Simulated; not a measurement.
# InB: one candidate structure

Aim: relax InB from this start, litharge type (P4/nmm, No. 129), and see where it ends.

Computed with an electronic-structure code (DFT r2SCAN, scalar-relativistic, plane waves, PAW, unless a step's input says otherwise).

## Step 1: The structure to begin with

It takes space group P4/nmm (No. 129, tetragonal). Conventional cell: a = 3.699 Å, b = 3.699 Å, c = 4.674 Å, α = 90.00°, β = 90.00°, γ = 90.00°. In (site symmetry 4mm) is surrounded by 4 B at 2.15 Å. B (site symmetry -4m2) is surrounded by 4 In at 2.15 Å.

Coordinates:

```xyz
4
Lattice="3.6991 0.0000 0.0000 0.0000 3.6991 0.0000 0.0000 0.0000 4.6741" Properties=species:S:1:pos:R:3 pbc="T T T"
In    0.0000    1.8496    1.0989
In    1.8496    0.0000    3.5753
B     0.0000    0.0000    0.0000
B     1.8496    1.8496    0.0000
```

## Step 2: Probe: one point at the start

File input.yaml:

```yaml
crystal:
  lattice:
    - [3.6991077258, 0.0, 0.0]
    - [0.0, 3.6991077258, 0.0]
    - [0.0, 0.0, 4.6741442731]
  atoms:
    - { symbol: In, position: [0.0, 0.5, 0.2351] }
    - { symbol: In, position: [0.5, 0.0, 0.7649] }
    - { symbol: B, position: [0.0, 0.0, 0.0] }
    - { symbol: B, position: [0.5, 0.5, 0.0] }
basis:
  ecutwfc: 500
kpoints:
  mp_grid: { grid: [6, 6, 4] }
hamiltonian:
  xc: r2scan
scf:
  occupations: { method: gaussian, width: 0.1 }
  lower_state_search: "off"
output:
  forces: true
  stress: true
  eigenvalues: true
```

Output, cut to the lines that bear on the results:

```text
Warning: RAYON_NUM_THREADS=1 ignored (pool sized by the plan → 1); use --threads N
[...]
Pseudopotentials: kind: paw
Pseudopotential: In, paw, valence charge 13, recommended cutoff 500 eV (meta_gga), In.paw
Pseudopotential: B, paw, valence charge 3, recommended cutoff 500 eV (meta_gga), B.paw
Functional definition: r2SCAN
[...]
Crystal: 4 atoms, lattice volume = 63.958 Å³
Basis set: ecut = 500 eV, 1617 PW (Γ), exchange–correlation on 108×108×144 points (64 copies of the dense FFT grid, shifted against one another)
Bands: 20, of which v1, the nominal top of the filled ones, is band 16 counted from 1 (15 counted from 0)
Symmetry: 16 space group operations
Space group: P4/nmm (ITA 129), of the structure as read, at distance tolerance 4.0e-5 Å
k-points: 30 of 144
[...]
SCF iter   1: F=-11529.620025 eV  HF=-11529.599378 eV  |F-HF|=2.06e-2  |Δ(HF+E_count)|=         —  Δρ=7.62e-3  dr2=3.89e-2  dr2_τ=1.61e-1  ethr=1.77e-3  ⟨swp⟩=5.9  Hψ=3098  notcnv=0
[...]
SCF iter   7: F=-11529.639761 eV  HF=-11529.639761 eV  |F-HF|=5.47e-8  |Δ(HF+E_count)|=   9.72e-7  Δρ=1.26e-5  dr2=8.61e-8  dr2_τ=5.66e-9  ethr=3.13e-10  ⟨swp⟩=4.1  Hψ=2898  notcnv=0
[...]
SCF converged after 7 iterations
Free energy (F): -11529.639761 eV
[...]
E sigma→0 (E₀):  -11529.635686 eV
Entropy (-TS):   -0.008151 eV (-2.038 meV/atom)
Fermi energy:    10.650454 eV
[...]
--- Forces (eV/Å), atoms counted from 1 ---
  atom   1  In     0.00000000     0.00000000     3.86412488
  atom   2  In     0.00000000     0.00000000    -3.86412488
  atom   3  B      0.00000000     0.00000000     0.00000000
  atom   4  B      0.00000000     0.00000000     0.00000000
[...]
--- Stress (GPa, compression-positive) ---
       28.536689       0.000000       0.000000
        0.000000      28.536689       0.000000
        0.000000       0.000000      24.281691
  P = ⅓ Tr σ = 27.1184 GPa (271.184 kbar)
--- Band table (eV; the first three rows and the last of 30) ---
  k-point 0: bands = ["-5.3806", "-5.2313", "-5.2313", "-5.0741", "-5.0508", "-4.7774", "-4.7774", "-4.7662", "-4.7618", "-4.5688", "-2.7269", "5.3518", "7.1901", "7.1901", "7.1994", "8.6875", "13.4719", "14.1441", "14.3140", "14.3140"]
[...]
```

It took 4.7 s on 1 thread of an x86-64 CPU, shared host; peak memory 0.51 GiB.

Read-out: pressure 27.1 GPa, largest force 3.86 eV/Å, gap on this mesh none (metal). With stress or forces this large, a rough relaxation on a coarse mesh goes ahead of the careful one.

## Step 3: A loose first relaxation

input.yaml: that of step 2 with these lines changed.

```diff
@@ -23 +23,6 @@
   eigenvalues: true
+relax:
+  adjacent_minimum: "off"
+  f_tol: 0.04
+  max_steps: 70
+  cell: { stress_tol: 0.4 }
```

Output:

```text
Warning: RAYON_NUM_THREADS=1 ignored (pool sized by the plan → 1); use --threads N
Engine: dft, x86_64-unknown-linux-gnu
[... 4 set-up lines as earlier in the session ...]
  parameter k0 = 0.174
  parameter k1 = 0.065
  parameter a1 = 4.9479
  exchange = r2scan_x(k0 = k0, k1 = k1, a1 = a1)
  correlation = r2scan_c
Crystal: 4 atoms, lattice volume = 63.958 Å³
Basis set: ecut = 500 eV, 1617 PW (Γ), exchange–correlation on 108×108×144 points (64 copies of the dense FFT grid, shifted against one another)
Bands: 20, of which v1, the nominal top of the filled ones, is band 16 counted from 1 (15 counted from 0)
[... 2 set-up lines as earlier in the session ...]
k-points: 30 of 144
Non-local potential: In, projectors of the file, l = 0: 2, l = 1: 2, l = 2: 2, l = 3: 2
Non-local potential: B, projectors of the file, l = 0: 2, l = 1: 2, l = 2: 1
PAW form: soft (Blöchl's): semilocal exchange-correlation on the pseudo side does not see the compensation charge
PAW frozen core: In, regenerated for the run's functional (the file was generated under x = pbe(κ = 0.804, μ = 0.2195149727645171), c = pbe(β = 0.06672455060314922))
PAW frozen core: B, regenerated for the run's functional (the file was generated under x = pbe(κ = 0.804, μ = 0.2195149727645171), c = pbe(β = 0.06672455060314922))
PAW one-centre angular grid: In, 590 points (default); XC on 289 of its mesh's 2783 points in the sphere
PAW one-centre angular grid: B, 302 points (default); XC on 160 Gauss nodes
Initial density: superposition of atomic densities (neutral atoms: chi_scale 0, normalization atom), corrected by the library's trained network
Initial wavefunctions: pseudopotential atomic-orbital guess
Functional: x = r2scan, c = r2scan; τ floored in thin density (d = 2e-4 eV/Å³)
SCF iter   1: F=-11529.620025 eV  HF=-11529.599378 eV  |F-HF|=2.06e-2  |Δ(HF+E_count)|=         —  Δρ=7.62e-3  dr2=3.89e-2  dr2_τ=1.61e-1  ethr=1.77e-3  ⟨swp⟩=5.9  Hψ=3098  notcnv=0
preconditioner: auto → Kerker (q_TF=auto, 2.431 Å⁻¹)  [metal: Δε(μ)=0.020 eV  Ē_g=14.287 eV  σ=0.100 eV  W_gap=0.11  n_scr=18 (ndim 8)  ℏωp=26.3 eV  f_vac=0.000  D(μ)=1.63/eV (n_scr^D=6)]
SCF iter   2: F=-11529.635588 eV  HF=-11529.640553 eV  |F-HF|=4.96e-3  |Δ(HF+E_count)|=   4.12e-2  Δρ=4.03e-3  dr2=1.16e-2  dr2_τ=1.81e-4  ethr=1.22e-4  ⟨swp⟩=2.1  Hψ=1289  notcnv=0  defer=1
SCF iter   3: F=-11529.639313 eV  HF=-11529.639643 eV  |F-HF|=3.30e-4  |Δ(HF+E_count)|=   9.11e-4  Δρ=7.59e-4  dr2=1.04e-3  dr2_τ=1.33e-5  ethr=3.61e-5  ⟨swp⟩=2.7  Hψ=1212  notcnv=0  defer=1
SCF iter   4: F=-11529.639732 eV  HF=-11529.639706 eV  |F-HF|=2.65e-5  |Δ(HF+E_count)|=   6.32e-5  Δρ=3.20e-4  dr2=1.06e-4  dr2_τ=1.72e-6  ethr=3.26e-6  ⟨swp⟩=2.7  Hψ=1140  notcnv=0  defer=1
SCF iter   5: F=-11529.639756 eV  HF=-11529.639755 eV  |F-HF|=5.51e-7  |Δ(HF+E_count)|=   4.94e-5  Δρ=9.82e-5  dr2=1.34e-5  dr2_τ=4.53e-7  ethr=3.30e-7  ⟨swp⟩=2.4  Hψ=1030  notcnv=0  defer=1
SCF iter   6: F=-11529.639761 eV  HF=-11529.639760 eV  |F-HF|=7.35e-7  |Δ(HF+E_count)|=   4.97e-6  Δρ=3.64e-5  dr2=9.02e-7  dr2_τ=1.83e-8  ethr=4.18e-8  ⟨swp⟩=2.9  Hψ=1085  notcnv=0  defer=1
SCF iter   7: F=-11529.639761 eV  HF=-11529.639761 eV  |F-HF|=5.47e-8  |Δ(HF+E_count)|=   9.73e-7  Δρ=1.26e-5  dr2=8.62e-8  dr2_τ=5.67e-9  ethr=3.13e-10  ⟨swp⟩=4.1  Hψ=2899  notcnv=0
SCF 1 converged in 7 iterations: F = -11529.639761 eV  dr2 = 8.62e-8
relax step   1: F+E_penalty+E_count = -11529.63976117 eV  Δ(F+E_penalty+E_count) = +0.000e0 eV  max|allowed force component| = 3.864e0 eV/Å  Δτ_max = 0.0000 Å  P = +27.118 GPa  Ω = 63.958 Å³  (7 SCF iters, dr2 threshold 1.00e-7 eV, accepted)
[... from here on, the SCF cycles and remarks between the steps are left out ...]
relax step   2: F+E_penalty+E_count = -11530.98416629 eV  Δ(F+E_penalty+E_count) = -1.344e0 eV  max|allowed force component| = 1.188e0 eV/Å  Δτ_max = 0.1137 Å  P = +4.680 GPa  Ω = 72.734 Å³  energy of the carried Pulay correction = -1.203e-3 eV  (8 SCF iters, dr2 threshold 4.00e-7 eV, accepted)
relax step   3: F+E_penalty+E_count = -11531.34277775 eV  Δ(F+E_penalty+E_count) = -3.586e-1 eV  max|allowed force component| = 3.667e-1 eV/Å  Δτ_max = 0.1982 Å  P = +0.543 GPa  Ω = 69.505 Å³  energy of the carried Pulay correction = -7.785e-4 eV  (7 SCF iters, dr2 threshold 4.00e-7 eV, accepted)
relax step   4: F+E_penalty+E_count = -11531.58282426 eV  Δ(F+E_penalty+E_count) = -2.400e-1 eV  max|allowed force component| = 7.380e-1 eV/Å  Δτ_max = 0.1151 Å  P = -3.343 GPa  Ω = 67.833 Å³  energy of the carried Pulay correction = -5.506e-4 eV  (8 SCF iters, dr2 threshold 4.00e-7 eV, accepted)
relax step   5: F+E_penalty+E_count = -11531.83809651 eV  Δ(F+E_penalty+E_count) = -2.553e-1 eV  max|allowed force component| = 8.488e-1 eV/Å  Δτ_max = 0.0125 Å  P = -4.002 GPa  Ω = 67.205 Å³  energy of the carried Pulay correction = -4.636e-4 eV  (6 SCF iters, dr2 threshold 4.00e-7 eV, accepted)
relax step   6: F+E_penalty+E_count = -11532.10399874 eV  Δ(F+E_penalty+E_count) = -2.659e-1 eV  max|allowed force component| = 6.519e-1 eV/Å  Δτ_max = 0.0177 Å  P = -4.169 GPa  Ω = 66.366 Å³  energy of the carried Pulay correction = -3.459e-4 eV  (9 SCF iters, dr2 threshold 4.00e-7 eV, accepted)
relax step   7: F+E_penalty+E_count = -11532.42028261 eV  Δ(F+E_penalty+E_count) = -3.163e-1 eV  max|allowed force component| = 3.182e-1 eV/Å  Δτ_max = 0.0309 Å  P = -2.317 GPa  Ω = 63.358 Å³  energy of the carried Pulay correction = +8.834e-5 eV  (8 SCF iters, dr2 threshold 4.00e-7 eV, accepted)
relax step   8: F+E_penalty+E_count = -11532.55445179 eV  Δ(F+E_penalty+E_count) = -1.342e-1 eV  max|allowed force component| = 2.973e-1 eV/Å  Δτ_max = 0.0291 Å  P = +2.993 GPa  Ω = 59.757 Å³  energy of the carried Pulay correction = +6.360e-4 eV  (7 SCF iters, dr2 threshold 4.00e-7 eV, accepted)
relax step   9: F+E_penalty+E_count = -11532.58054290 eV  Δ(F+E_penalty+E_count) = -2.609e-2 eV  max|allowed force component| = 6.647e-1 eV/Å  Δτ_max = 0.0498 Å  P = +0.954 GPa  Ω = 59.227 Å³  energy of the carried Pulay correction = +7.194e-4 eV  (7 SCF iters, dr2 threshold 4.00e-7 eV, accepted)
relax step  10: F+E_penalty+E_count = -11532.65149493 eV  Δ(F+E_penalty+E_count) = -7.095e-2 eV  max|allowed force component| = 2.372e-1 eV/Å  Δτ_max = 0.0373 Å  P = -0.905 GPa  Ω = 60.147 Å³  energy of the carried Pulay correction = +5.751e-4 eV  (7 SCF iters, dr2 threshold 4.00e-7 eV, accepted)
relax step  11: F+E_penalty+E_count = -11532.66910849 eV  Δ(F+E_penalty+E_count) = -1.761e-2 eV  max|allowed force component| = 2.266e-2 eV/Å  Δτ_max = 0.0291 Å  P = +0.493 GPa  Ω = 58.836 Å³  energy of the carried Pulay correction = +7.813e-4 eV  (6 SCF iters, dr2 threshold 4.00e-7 eV, accepted)
relax step  12: F+E_penalty+E_count = -11532.67294297 eV  Δ(F+E_penalty+E_count) = -3.834e-3 eV  max|allowed force component| = 1.161e-1 eV/Å  Δτ_max = 0.0056 Å  P = +1.574 GPa  Ω = 58.995 Å³  energy of the carried Pulay correction = +7.560e-4 eV  (7 SCF iters, dr2 threshold 4.00e-7 eV, accepted)
relax step  13: F+E_penalty+E_count = -11532.69013596 eV  Δ(F+E_penalty+E_count) = -1.719e-2 eV  max|allowed force component| = 2.368e-2 eV/Å  Δτ_max = 0.0014 Å  P = +0.116 GPa  Ω = 59.253 Å³  energy of the carried Pulay correction = +7.152e-4 eV  (6 SCF iters, dr2 threshold 4.00e-7 eV, accepted)
relax step  14: F+E_penalty+E_count = -11532.69093711 eV  Δ(F+E_penalty+E_count) = -8.011e-4 eV  max|allowed force component| = 1.719e-2 eV/Å  Δτ_max = 0.0025 Å  P = -0.015 GPa  Ω = 59.370 Å³  energy of the carried Pulay correction = +6.968e-4 eV  (4 SCF iters, dr2 threshold 4.00e-7 eV, accepted)
relax step  15: F+E_penalty+E_count = -11532.83044652 eV  Δ(F+E_penalty+E_count) = -1.395e-1 eV  max|allowed force component| = 2.575e-3 eV/Å  Δτ_max = 0.0000 Å  P = +2.649 GPa  Ω = 59.370 Å³  stress off target by 7.96e0 GPa  SCF on the basis re-selected at this cell (its energy is not comparable with the rows above)  (6 SCF iters)
relax step  16: F+E_penalty+E_count = -11532.87660520 eV  Δ(F+E_penalty+E_count) = -4.616e-2 eV  max|allowed force component| = 4.295e-2 eV/Å  Δτ_max = 0.0165 Å  P = +1.405 GPa  Ω = 60.349 Å³  energy of the carried Pulay correction = -1.589e-4 eV  (6 SCF iters, dr2 threshold 4.00e-7 eV, accepted)
relax step  17: F+E_penalty+E_count = -11532.89843579 eV  Δ(F+E_penalty+E_count) = -2.183e-2 eV  max|allowed force component| = 1.548e-2 eV/Å  Δτ_max = 0.0309 Å  P = -0.090 GPa  Ω = 61.927 Å³  energy of the carried Pulay correction = -4.033e-4 eV  (7 SCF iters, dr2 threshold 4.00e-7 eV, accepted)
relax step  18: F+E_penalty+E_count = -11532.91513082 eV  Δ(F+E_penalty+E_count) = -1.670e-2 eV  max|allowed force component| = 6.281e-2 eV/Å  Δτ_max = 0.0239 Å  P = -0.051 GPa  Ω = 62.633 Å³  energy of the carried Pulay correction = -5.171e-4 eV  (8 SCF iters, dr2 threshold 4.00e-7 eV, accepted)
relax step  19: F+E_penalty+E_count = -11532.95441798 eV  Δ(F+E_penalty+E_count) = -3.929e-2 eV  max|allowed force component| = 1.548e-1 eV/Å  Δτ_max = 0.0190 Å  P = +0.717 GPa  Ω = 63.176 Å³  energy of the carried Pulay correction = -6.137e-4 eV  (8 SCF iters, dr2 threshold 4.00e-7 eV, accepted)
relax step  20: F+E_penalty+E_count = -11533.00720434 eV  Δ(F+E_penalty+E_count) = -5.279e-2 eV  max|allowed force component| = 2.352e-1 eV/Å  Δτ_max = 0.0119 Å  P = +1.022 GPa  Ω = 63.750 Å³  energy of the carried Pulay correction = -7.141e-4 eV  (7 SCF iters, dr2 threshold 4.00e-7 eV, accepted)
relax step  21: F+E_penalty+E_count = -11533.03721052 eV  Δ(F+E_penalty+E_count) = -3.001e-2 eV  max|allowed force component| = 8.739e-2 eV/Å  Δτ_max = 0.0047 Å  P = +1.516 GPa  Ω = 64.113 Å³  energy of the carried Pulay correction = -7.844e-4 eV  (7 SCF iters, dr2 threshold 4.00e-7 eV, accepted)
relax step  22: F+E_penalty+E_count = -11533.04185709 eV  Δ(F+E_penalty+E_count) = -4.647e-3 eV  max|allowed force component| = 3.410e-2 eV/Å  Δτ_max = 0.0034 Å  P = +0.278 GPa  Ω = 64.949 Å³  energy of the carried Pulay correction = -9.060e-4 eV  (5 SCF iters, dr2 threshold 4.00e-7 eV, accepted)
relax step  23: F+E_penalty+E_count = -11533.04231028 eV  Δ(F+E_penalty+E_count) = -4.532e-4 eV  max|allowed force component| = 1.774e-2 eV/Å  Δτ_max = 0.0024 Å  P = +0.016 GPa  Ω = 65.167 Å³  energy of the carried Pulay correction = -9.360e-4 eV  (6 SCF iters, dr2 threshold 4.00e-7 eV, accepted)
relax step  24: F+E_penalty+E_count = -11533.04631143 eV  Δ(F+E_penalty+E_count) = -4.001e-3 eV  max|allowed force component| = 1.744e-2 eV/Å  Δτ_max = 0.0000 Å  P = +0.060 GPa  Ω = 65.167 Å³  stress off target by 2.42e-1 GPa  SCF on the basis re-selected at this cell (its energy is not comparable with the rows above)  (5 SCF iters)
basis re-selected at this cell: Δ(F+E_penalty+E_count) = -4.001e-3 eV, ΔP = +0.045 GPa vs the last step (what re-selecting the basis moved, of the pressure what is left beyond the Pulay correction that the steps carried, after the strain that the cell walked since its last selection, with what the two solves' SCF thresholds leave and, on support functions, any second-order correction that the steps lacked; it is no measure of the basis error at this ecutwfc). The dense FFT grid was sized anew with the basis: this SCF ran on 24×24×60 points, the steps before it on 24×24×50, so part of this shift can come from that change (see relax.cell in the input reference). This SCF's stress stands 2.42e-1 GPa from its target on what of the cell is left free (relax.cell.stress_tol is 4.00e-1 GPa) and its largest allowed force component is 1.74e-2 eV/Å (relax.f_tol is 4.00e-2 eV/Å): within both
SCF converged after 5 iterations
Free energy (F): -11533.046311 eV
Harris-Foulkes:  -11533.046311 eV  (|F-HF|=5.33e-10)
Internal energy: -11533.034844 eV  (E = F + TS)
E sigma→0 (E₀):  -11533.040578 eV
Entropy (-TS):   -0.011467 eV (-2.867 meV/atom)
Fermi energy:    10.357804 eV
--- Per-component energies (eV) ---
  E_band       = -32.082917
  E_kinetic    = 571.658198
  E_local      = -2281.396265  (includes V_loc(G=0)·N_el)
  E_nonlocal   = 758.385737
  E_hartree    = 909.856142
  E_xc         = -462.797981
  E_vxc        = -293.477781  (∫ρ·V_xc dr)
  E_paw        = -8525.338975  (= ΣΔE_a)
  E_vpaw       = -625.846398  (= ΣTr[D̂ρ^β])
  E_aug_tail   = 0.000014  (compensation charges beyond the density's cutoff)
  E_vtau       = 18.881328  (kinetic-family band-sum trace: ∫τ·v_τ [+ j·A + Jᵃ·Aᵃ] dr)
  E_ewald      = -2505.295922
  E_core_change = 1.894208  (= ΣΔE_core)
  E_smearing   = -0.011467  (= −TS)
  E_closure    = -0.000000  (closes the sum)
  Σ components = -11533.046311   (vs F -11533.046311, Δ=0.00e0)
--- Forces (eV/Å), atoms counted from 1 ---
  atom   1  In     0.00000000     0.00000000    -0.01744291
  atom   2  In     0.00000000     0.00000000     0.01744291
  atom   3  B      0.00000000     0.00000000     0.00000000
  atom   4  B      0.00000000     0.00000000    -0.00000000
  max |Σ_I F_I| component: 2.78e-17 eV/Å
--- Stress (GPa, compression-positive) ---
       -0.030596       0.000000       0.000000
        0.000000      -0.030596       0.000000
        0.000000       0.000000       0.241592
  P = ⅓ Tr σ = 0.0601 GPa (0.601 kbar)
--- Band table (eV; the first three rows and the last of 30) ---
  k-point 0: bands = ["-5.5477", "-5.5397", "-5.2031", "-5.1307", "-4.5963", "-4.5963", "-4.5659", "-4.5659", "-4.4134", "-4.4113", "-3.0983", "0.9411", "2.5585", "8.1918", "9.9610", "9.9610", "11.1979", "15.3672", "16.6106", "19.4713"]
  k-point 1: bands = ["-5.5479", "-5.5395", "-5.2002", "-5.1312", "-4.5926", "-4.5926", "-4.5696", "-4.5696", "-4.4133", "-4.4114", "-3.0867", "0.6174", "3.2971", "6.9331", "9.9630", "9.9630", "12.7669", "15.3673", "16.6105", "18.3105"]
  k-point 2: bands = ["-5.5481", "-5.5393", "-5.1971", "-5.1316", "-4.5869", "-4.5869", "-4.5753", "-4.5753", "-4.4132", "-4.4115", "-3.0747", "0.3935", "4.3643", "5.5660", "9.9650", "9.9650", "15.2642", "15.3674", "15.6621", "16.6105"]
  k-point 29: bands = ["-5.2310", "-5.2310", "-4.9917", "-4.9917", "-4.9612", "-4.9612", "-4.5709", "-4.5709", "-4.0950", "-4.0950", "4.4762", "4.4762", "5.8093", "5.8093", "8.9543", "8.9543", "12.2241", "12.2241", "12.9129", "12.9129"]
--- Relaxed structure (22 steps of the walk, 22 accepted, 2 SCFs on fresh bases) ---
  F+E_penalty+E_count = -11533.04631143 eV   max|allowed force component| = 1.744e-2 eV/Å   (the final SCF, on the basis selected at the relaxed cell)
  cell:  # Å, volume = 65.1666 Å³
    - [2.884330300635264, -6.680413966039651e-34, 0.0]
    - [-6.680413966039651e-34, 2.8843303006352636, 0.0]
    - [0.0, 0.0, 7.833128604521186]
  atoms:
    - { symbol: In, position: [1.3336499116051175e-34, 0.5, 0.2823218901990442] }
    - { symbol: In, position: [0.5, -1.3372090230733743e-35, 0.7176781098009559] }
    - { symbol: B, position: [-9.828232097341563e-35, 1.3880534726198897e-35, -2.783488337042116e-19] }
    - { symbol: B, position: [0.5, 0.5, -2.7834883370421193e-19] }
```

Run time: 2 min. Hardware: 1 thread of an x86-64 CPU, shared host; peak memory 0.58 GiB.

The steps of the relaxation:

```
step  energy from step 1 (eV/cell)  largest force component (eV/Å)  pressure (GPa)  volume (Å³)
   1                        0.0000                          3.8641           27.12        63.96
   2                       -1.3444                          1.1878            4.68        72.73
   3                       -1.7030                          0.3667            0.54        69.51
   4                       -1.9431                          0.7380           -3.34        67.83
   5                       -2.1983                          0.8488           -4.00        67.21
   6                       -2.4642                          0.6519           -4.17        66.37
   7                       -2.7805                          0.3182           -2.32        63.36
   8                       -2.9147                          0.2973            2.99        59.76
   9                       -2.9408                          0.6647            0.95        59.23
  10                       -3.0117                          0.2372           -0.91        60.15
  11                       -3.0293                          0.0227            0.49        58.84
  12                       -3.0332                          0.1161            1.57        59.00
  13                       -3.0504                          0.0237            0.12        59.25
  14                       -3.0512                          0.0172           -0.01        59.37
  15                       -3.1907                          0.0026            2.65        59.37
  16                       -3.2368                          0.0430            1.40        60.35
  17                       -3.2587                          0.0155           -0.09        61.93
  18                       -3.2754                          0.0628           -0.05        62.63
  19                       -3.3147                          0.1548            0.72        63.18
  20                       -3.3674                          0.2352            1.02        63.75
  21                       -3.3974                          0.0874            1.52        64.11
  22                       -3.4021                          0.0341            0.28        64.95
  23                       -3.4025                          0.0177            0.02        65.17
  24                       -3.4066                          0.0174            0.06        65.17
```

Step 1 is the start. Steps 15, 24 each repeat the geometry before them on a plane-wave basis chosen anew, so the energy can jump there without any move.

|  | before | after | change |
| --- | --- | --- | --- |
| a (Å) | 3.699 | 2.884 | -22.0 % |
| b (Å) | 3.699 | 2.884 | -22.0 % |
| c (Å) | 4.674 | 7.833 | +67.6 % |
| volume (Å³/atom) | 15.99 | 16.29 | +1.9 % |
| shortest distance (Å) | 2.151 | 2.040 | -5.2 % |
| space group (0.01 Å) | P4/nmm | P4/nmm | same |

The run keeps the 16 symmetry operations of the start, so it could not have lowered the symmetry.

(Continued in part 2 of 2.)
